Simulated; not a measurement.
# C4H6 (1,2-butadiene): CAM-B3LYP/cc-pVDZ

What is the electronic atomisation energy of C4H6 (1,2-butadiene) at CAM-B3LYP/cc-pVDZ? 

Program for the calculation: unnamed code.

31 further runs of the same task are left out: 31 set aside as unsound or not needed.

### 1 Starting point

The species is C4H6 (10 atoms), meant as a singlet with charge 0. SMILES: `C=C=CC`. The coordinates come from a PBE0-D4/def2-TZVP relaxation.

Bond lengths: C1–C2 1.301 Å, C2–C3 1.301 Å, C3–C4 1.498 Å, C1–H5 1.086 Å, C1–H6 1.086 Å, C3–H7 1.089 Å, C4–H8 1.094 Å, C4–H9 1.090 Å, C4–H10 1.094 Å. Some angles: C1–C2–C3 179.8°, C2–C3–C4 124.8°, C2–C1–H5 121.3°, C2–C1–H6 121.3°, C2–C3–H7 117.8°, C4–C3–H7 117.3°, C3–C4–H8 110.7°, C3–C4–H9 111.2°, C3–C4–H10 110.7°, H5–C1–H6 117.4°.

### 2 The energy at CAM-B3LYP/cc-pVDZ

input.yaml reads:

```yaml
crystal:
  periodic: [false, false, false]
  atoms:
    - symbol: C
      position_ang: [-1.028170, 1.640200, -0.807680]
    - symbol: C
      position_ang: [-0.215030, 0.655980, -0.558970]
    - symbol: C
      position_ang: [0.595630, -0.329840, -0.305630]
    - symbol: C
      position_ang: [0.514080, -1.216670, 0.898340]
    - symbol: H
      position_ang: [-1.938560, 1.489100, -1.379480]
    - symbol: H
      position_ang: [-0.821990, 2.645600, -0.453790]
    - symbol: H
      position_ang: [1.393720, -0.527930, -1.019220]
    - symbol: H
      position_ang: [0.380720, -2.261210, 0.601840]
    - symbol: H
      position_ang: [-0.317990, -0.932190, 1.542300]
    - symbol: H
      position_ang: [1.437620, -1.163020, 1.482300]
basis:
  gaussian:
    orbitals: cc-pVDZ
output: {orbitals: {seedname: orbitals}}
hamiltonian:
  xc: {name: CAM-B3LYP}
accuracy: high
```

Launch:

```
$ dft run input.yaml --threads 1 --pin off --max-ram 3480MiB --events-out events.jsonl --progress --plain --runs-dir runs
```

Standard output:

```text
Warning: RAYON_NUM_THREADS=1 ignored (pool sized by the plan → 1); use --threads N
Functional definition: CAM-B3LYP
  name "CAM-B3LYP"
  parameter alpha = 0.19
  parameter beta = 0.46
  parameter omega = 0.33/bohr
  parameter ac = 0.81
  exchange = (1 - alpha - beta)*b88_x + beta*b88_x_sr(omega) + alpha*exact_x + beta*exact_x_lr(omega)
  correlation = (1 - ac)*vwn5_c + ac*lyp_c
2030 factors; integrals over basis functions are off by at most 2.9e-9 eV
420 factors; integrals over basis functions are off by at most 2.4e-9 eV
mean field evaluation 1: about -4237.7525 eV, gradient 3.8e1 eV
mean field evaluation 2: about -4239.5419 eV, gradient 2.9e1 eV
mean field evaluation 4: about -4241.6279 eV, gradient 1.6e0 eV
mean field evaluation 8: about -4241.6317 eV, gradient 8.0e-2 eV
mean field evaluation 16: about -4241.6317 eV, gradient 8.8e-6 eV
mean field -4241.63169600 eV, -155.8770897469 hartree, gradient 8.9e-8 eV, S^2 0.000000; 0 other end points of the search recorded, 0 dependent functions left out
reference -4241.63171646 eV, -155.8770904986 hartree; 15, 15 occupied and 71, 71 virtual orbitals, 2030 factors
Total energy: -4241.63171646 eV, -155.8770904986 hartree
```

It took 6.3 s on 1 thread of Arm Neoverse V1, shared host; peak memory 0.29 GiB.

### 3 The C atom at the same level

input.yaml reads:

```yaml
basis:
  gaussian:
    orbitals: cc-pVDZ
crystal:
  periodic: [false, false, false]
  atoms:
    - {symbol: C, position_ang: [0.000000, 0.000000, 0.000000]}
accuracy: high
magnetization:
  spin_polarized: true
  initial_magnetization: 2
hamiltonian:
  xc: {name: CAM-B3LYP}
```

Run the same way, it converges to -37.82936 Eh (log not shown).

### 4 The H atom

input.yaml reads:

```yaml
crystal:
  periodic: [false, false, false]
  atoms:
    - {symbol: H, position_ang: [0.000000, 0.000000, 0.000000]}
basis:
  gaussian: {orbitals: cc-pVDZ}
magnetization: {spin_polarized: true, initial_magnetization: 1}
hamiltonian: {xc: {name: CAM-B3LYP}}
accuracy: high
```

Run the same way, it converges to -0.49789 Eh (log not shown).

### 5 Results

At CAM-B3LYP/cc-pVDZ:

| quantity | value |
| --- | --- |
| molecule: total energy | -155.87709 Eh |
| molecule: HOMO energy | -8.39 eV |
| molecule: LUMO energy | 1.87 eV |
| molecule: HOMO–LUMO gap | 10.25 eV |
| C atom: total energy | -37.82936 Eh |
| C atom: ⟨S²⟩ | 2.002 |
| H atom: total energy | -0.49789 Eh |
| H atom: ⟨S²⟩ | 0.750 |
| electronic atomisation energy | 42.784 eV |

In words: Taking the molecule apart into free atoms costs 42.78 eV (987 kcal/mol), before zero-point energy and without spin-orbit coupling.
